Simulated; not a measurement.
# TaMnN2: from a guess to a relaxed structure, part 3 of 4

Where does this trial cell of TaMnN2 go when cell and atoms are let free?

DFT PBE, scalar-relativistic, plane waves, PAW. The steps go on from the part before.

### 5 Changing settings: ecutwfc 550 eV, xc_grid 2

The input, input.yaml:

```yaml
crystal:
  lattice:
    - [3.5607644607, 0.0, 0.0]
    - [-1.7803822303, 3.0837124799, 0.0]
    - [0.0, 0.0, 5.3870123292]
  atoms:
    - { symbol: Ta, position: [0.0, 0.0, 0.4166791864] }
    - { symbol: Mn, position: [0.0, 0.0, 0.8966997628], spin: 4.48 }
    - { symbol: "N", position: [0.3333333333, 0.6666666667, 0.5416551554] }
    - { symbol: "N", position: [0.6666666667, 0.3333333333, 0.5416551554] }
basis:
  ecutwfc: "550 eV"
  xc_grid: 2
kpoints:
  mp_grid: { grid: [12, 12, 8] }
hamiltonian:
  xc: pbe
scf:
  occupations: { method: gaussian, width: 0.1 }
output:
  forces: true
  eigenvalues: true
  stress: true
magnetization:
  spin_polarized: true
```

Started as:

```sh
> dft run input.yaml --threads 1 --pin off --max-ram 2560MiB --backend cpu --events-out ev --progress --plain --runs-dir out
```

What it wrote:

```text
Warning: RAYON_NUM_THREADS=1 ignored (pool sized by the plan → 1); use --threads N
Engine: dft, x86_64-unknown-linux-gnu
Pseudopotentials: kind: paw
Pseudopotential: Ta, paw, valence charge 13, recommended cutoff 420 eV (normal), Ta.paw
Pseudopotential: Mn, paw, valence charge 15, recommended cutoff 420 eV (normal), Mn.paw
Pseudopotential: N, paw, valence charge 5, recommended cutoff 420 eV (normal), N.paw
Functional definition: PBE
  parameter kappa = 0.804
  parameter beta = 0.06672455060314922
  exchange = pbe_x(kappa = kappa, mu = beta*pi^2/3)
  correlation = pbe_c(beta = beta)
Crystal: 4 atoms, lattice volume = 59.151 Å³
Basis set: ecut = 550 eV, 1725 PW (Γ), exchange–correlation on 60×60×90 points (8 copies of the dense FFT grid, shifted against one another)
Bands: 26, of which v1, the nominal top of the filled ones, is band 19 counted from 1 (18 counted from 0)
Symmetry: 12 space group operations
Space group: P6mm (ITA 183), of the structure as read, at distance tolerance 3.9e-5 Å
Magnetic group: BNS 183.185 (UNI 1415), of the structure as read, at distance tolerance 3.9e-5 Å
k-points: 95 of 1152 (time reversal used)
Non-local potential: Ta, projectors of the file, l = 0: 3, l = 1: 2, l = 2: 2, l = 3: 1
Non-local potential: Mn, projectors of the file, l = 0: 3, l = 1: 2, l = 2: 3, l = 3: 1
Non-local potential: N, projectors of the file, l = 0: 2, l = 1: 2, l = 2: 1
PAW form: soft (Blöchl's): semilocal exchange-correlation on the pseudo side does not see the compensation charge
PAW one-centre angular grid: Ta, 590 points (default); XC on 64 Gauss nodes
PAW one-centre angular grid: Mn, 590 points (default); XC on 64 Gauss nodes
PAW one-centre angular grid: N, 110 points (default); XC on 64 Gauss nodes
Initial density: superposition of atomic densities (chi_scale 0.1, normalization cell, long waves kept (reshape's long-wave potential 0.15 eV rms))
Starting moments: Σ|m| = 4.48 μB on 1 of 4 sites
Initial wavefunctions: pseudopotential atomic-orbital guess
Functional: x = pbe(κ = 0.804, μ = 0.2195149727645171), c = pbe(β = 0.06672455060314922)
SCF iter   1: F=—  HF=-14594.966949 eV  |F-HF|=—  |Δ(HF+E_count)|=         —  Δρ=6.38e-2 (↑5.24e-2 ↓6.38e-2)  dr2=1.06e1  dr2_m=8.76e-2  M=4.006 μB ∫|m|=4.167 μB  β_m=0.30  ethr=3.10e-3  ⟨swp⟩=5.0  Hψ=17875  notcnv=0
Mixer restart at iter 1: flushing history
preconditioner: auto → Kerker (q_TF=auto, 2.534 Å⁻¹)  [metal: Δε(μ)=0.008 eV  Ē_g=7.297 eV  σ=0.100 eV  W_gap=0.05  n_scr=22 (ndim 8)  ℏωp=22.6 eV  f_vac=0.000  D(μ)=2.79/eV (n_scr^D=22)]
spin=Collinear: Kerker preconditioning applied to the charge; magnetization (m = ρ↑ − ρ↓) channel mixes plain (no charge-response kernel on spin).
SCF iter   2: F=—  HF=-14594.901313 eV  |F-HF|=—  |Δ(HF+E_count)|=   6.56e-2  Δρ=2.61e-2 (↑2.20e-2 ↓2.61e-2)  dr2=2.16e0  dr2_m=3.45e-2  M=4.032 μB ∫|m|=4.357 μB  β_m=0.38  ethr=3.10e-3  ⟨swp⟩=2.7  Hψ=11031  notcnv=0  defer=276
SCF iter   3: F=—  HF=-14594.873187 eV  |F-HF|=—  |Δ(HF+E_count)|=   2.81e-2  Δρ=1.25e-2 (↑1.14e-2 ↓1.25e-2)  dr2=4.69e-1  dr2_m=9.62e-3  M=4.115 μB ∫|m|=4.458 μB  β_m=0.59  ethr=3.10e-3  ⟨swp⟩=2.1  Hψ=7614  notcnv=0  defer=222
SCF iter   4: F=—  HF=-14594.780099 eV  |F-HF|=—  |Δ(HF+E_count)|=   9.31e-2  Δρ=6.64e-3 (↑5.10e-3 ↓6.64e-3)  dr2=6.04e-2  dr2_m=9.58e-4  M=4.201 μB ∫|m|=4.558 μB  β_m=0.79  ethr=1.24e-3  ⟨swp⟩=2.3  Hψ=7530  notcnv=0  defer=219
SCF iter   5: F=—  HF=-14594.805269 eV  |F-HF|=—  |Δ(HF+E_count)|=   2.52e-2  Δρ=2.89e-3 (↑2.89e-3 ↓2.32e-3)  dr2=6.42e-3  dr2_m=2.40e-3  M=4.223 μB ∫|m|=4.598 μB  β_m=0.82  ethr=1.59e-4  ⟨swp⟩=2.2  Hψ=8688  notcnv=0  defer=198
SCF iter   6: F=—  HF=-14594.804478 eV  |F-HF|=—  |Δ(HF+E_count)|=   7.92e-4  Δρ=1.49e-3 (↑1.49e-3 ↓7.66e-4)  dr2=4.18e-3  dr2_m=1.22e-4  M=4.199 μB ∫|m|=4.608 μB  β_m=0.80  ethr=1.69e-5  ⟨swp⟩=2.0  Hψ=7961  notcnv=0  defer=198
SCF iter   7: F=—  HF=-14594.804161 eV  |F-HF|=—  |Δ(HF+E_count)|=   3.16e-4  Δρ=3.58e-4 (↑2.98e-4 ↓3.58e-4)  dr2=1.84e-4  dr2_m=1.39e-5  M=4.210 μB ∫|m|=4.614 μB  β_m=0.77  ethr=1.10e-5  ⟨swp⟩=1.9  Hψ=5656  notcnv=0  defer=198
SCF iter   8: F=—  HF=-14594.804195 eV  |F-HF|=—  |Δ(HF+E_count)|=   3.36e-5  Δρ=1.90e-4 (↑1.80e-4 ↓1.90e-4)  dr2=5.31e-5  dr2_m=9.14e-6  M=4.208 μB ∫|m|=4.615 μB  β_m=0.89  ethr=4.85e-7  ⟨swp⟩=2.1  Hψ=6136  notcnv=0  defer=198
SCF iter   9: F=—  HF=-14594.804211 eV  |F-HF|=—  |Δ(HF+E_count)|=   1.62e-5  Δρ=6.12e-5 (↑6.12e-5 ↓3.95e-5)  dr2=6.66e-6  dr2_m=6.78e-7  M=4.207 μB ∫|m|=4.616 μB  β_m=0.91  ethr=1.40e-7  ⟨swp⟩=2.0  Hψ=6268  notcnv=0  defer=198
SCF iter  10: F=—  HF=-14594.804212 eV  |F-HF|=—  |Δ(HF+E_count)|=   6.88e-7  Δρ=2.00e-5 (↑2.00e-5 ↓1.01e-5)  dr2=7.78e-7  dr2_m=7.11e-8  M=4.206 μB ∫|m|=4.617 μB  β_m=0.95  ethr=1.75e-8  ⟨swp⟩=2.1  Hψ=6497  notcnv=0  defer=198
SCF iter  11: F=—  HF=-14594.804212 eV  |F-HF|=—  |Δ(HF+E_count)|=   9.02e-9  Δρ=8.62e-6 (↑7.77e-6 ↓8.62e-6)  dr2=1.72e-7  dr2_m=2.32e-9  M=4.206 μB ∫|m|=4.617 μB  β_m=0.92  ethr=2.05e-9  ⟨swp⟩=2.2  Hψ=6658  notcnv=0  defer=198
SCF iter  12: F=—  HF=-14594.804212 eV  |F-HF|=—  |Δ(HF+E_count)|=   1.82e-8  Δρ=3.79e-6 (↑3.41e-6 ↓3.79e-6)  dr2=2.36e-8  dr2_m=7.20e-10  M=4.206 μB ∫|m|=4.617 μB  β_m=0.96  ethr=4.54e-10  ⟨swp⟩=2.0  Hψ=7938  notcnv=0  defer=198
SCF iter  13: F=-14594.804212 eV  HF=-14594.804212 eV  |F-HF|=3.21e-9  |Δ(HF+E_count)|=   3.56e-9  Δρ=1.73e-6 (↑1.19e-6 ↓1.73e-6)  dr2=4.42e-9  dr2_m=4.44e-10  M=4.206 μB ∫|m|=4.617 μB  ethr=6.20e-11  ⟨swp⟩=6.4  Hψ=18524  notcnv=0
SCF 1 converged in 13 iterations: F = -14594.804212 eV  dr2 = 4.42e-9
SCF converged after 13 iterations
Magnetization: 4.2062 μB (21.1031 up, 16.8969 down)
Absolute magnetization: 4.6186 μB (∫|ρ↑−ρ↓|, with the PAW one-centre terms)
Spin contamination: 0.3184 ħ² per cell (⟨S²⟩ above its minimum at these occupations)
Per-site moments (μB) at R_I (Å): [(-0.028304115617115745, 0.8923367087313252), (4.036168318815897, 1.0666741648763025), (-0.058301931583807115, 0.8480209319668618), (-0.05830193158380695, 0.8480209319668618)]
Free energy (F): -14594.804212 eV
Harris-Foulkes:  -14594.804212 eV  (|F-HF|=3.21e-9)
Internal energy: -14594.792726 eV  (E = F + TS)
E sigma→0 (E₀):  -14594.798469 eV
Entropy (-TS):   -0.011486 eV (-2.871 meV/atom)
Fermi energy:    11.028285 eV
--- Per-component energies (eV) ---
  E_band       = -481.148834
  E_kinetic    = 918.370028
  E_local      = -3726.069432  (includes V_loc(G=0)·N_el)
  E_nonlocal   = 361.613787
  E_hartree    = 1459.528888
  E_xc         = -446.397673
  E_vxc        = -494.368779  (∫ρ·V_xc dr)
  E_paw        = -9957.023379  (= ΣΔE_a)
  E_vpaw       = -459.751399  (= ΣTr[D̂ρ^β])
  E_aug_tail   = 0.000042  (compensation charges beyond the density's cutoff)
  E_ewald      = -3204.814988
  E_smearing   = -0.011486  (= −TS)
  E_closure    = 0.000000  (closes the sum)
  Σ components = -14594.804212   (vs F -14594.804212, Δ=0.00e0)
--- Forces (eV/Å), atoms counted from 1 ---
  atom   1  Ta     0.00000000     0.00000000    -0.00122307
  atom   2  Mn    -0.00000000    -0.00000000     0.00023215
  atom   3  N      0.00000000     0.00000000     0.00048466
  atom   4  N     -0.00000000    -0.00000000     0.00048466
  max |Σ_I F_I| component: 2.16e-5 eV/Å
--- Stress (GPa, compression-positive) ---
        0.001709      -0.000000      -0.000000
       -0.000000       0.001709       0.000000
        0.000000       0.000000       0.000549
  P = ⅓ Tr σ = 0.0013 GPa (0.013 kbar)
--- Band table (eV; the first three rows and the last of 190) ---
  k-point 0 ↑: bands = ["-70.3425", "-56.7991", "-39.1860", "-39.1860", "-38.9184", "-23.4002", "-23.2979", "-23.2979", "-6.1684", "0.8625", "4.2967", "4.2967", "4.7514", "7.3071", "7.9283", "8.0607", "8.0607", "8.4176", "8.4176", "10.4184", "10.4184", "11.3750", "15.8447", "15.8447", "15.9053", "16.7221"]
  k-point 1 ↑: bands = ["-70.3425", "-56.7992", "-39.1860", "-39.1860", "-38.9181", "-23.4017", "-23.2979", "-23.2979", "-6.1661", "0.8627", "4.2985", "4.2985", "4.6952", "7.4174", "8.0278", "8.0971", "8.0971", "8.4127", "8.4127", "10.3586", "10.3586", "11.3711", "15.0845", "15.8418", "15.8418", "16.7229"]
  k-point 2 ↑: bands = ["-70.3425", "-56.7992", "-39.1860", "-39.1860", "-38.9175", "-23.4052", "-23.2980", "-23.2980", "-6.1604", "0.8632", "4.3027", "4.3027", "4.5707", "7.7003", "8.1931", "8.1931", "8.2791", "8.4007", "8.4007", "10.2071", "10.2071", "11.3617", "13.8555", "15.8353", "15.8353", "16.7248"]
  k-point 94 ↓: bands = ["-65.9333", "-56.8124", "-34.8128", "-34.7494", "-34.7494", "-23.4776", "-23.4776", "-23.4398", "-3.3872", "-3.3872", "3.9044", "6.7640", "6.7640", "9.5853", "9.5853", "10.9142", "11.5122", "11.6685", "11.6685", "12.6257", "12.6257", "13.7707", "13.8136", "13.8136", "14.0098", "16.5462"]
```

Run time: 53 s. Hardware: 1 thread of Intel Xeon at 2.70GHz, shared host; peak memory 0.62 GiB.

| run | ending | energy change | pressure (GPa) | gap (eV) | abs. moment (μB) | force (eV/Å) | cycles | time |
| --- | --- | --- | --- | --- | --- | --- | --- | --- |
| step 4 | converged | 0 | 0.0 | 0.00 | 4.62 | 0.00 | - | 5.3 min |
| variant | converged | -3.0 meV/atom | 0.0 | 0.00 | 4.62 | 0.00 | 13 | 53 s |

Changing the cutoff and numerical grids moves the energy by -3.0 meV/atom.

[end of part 3 of 4]
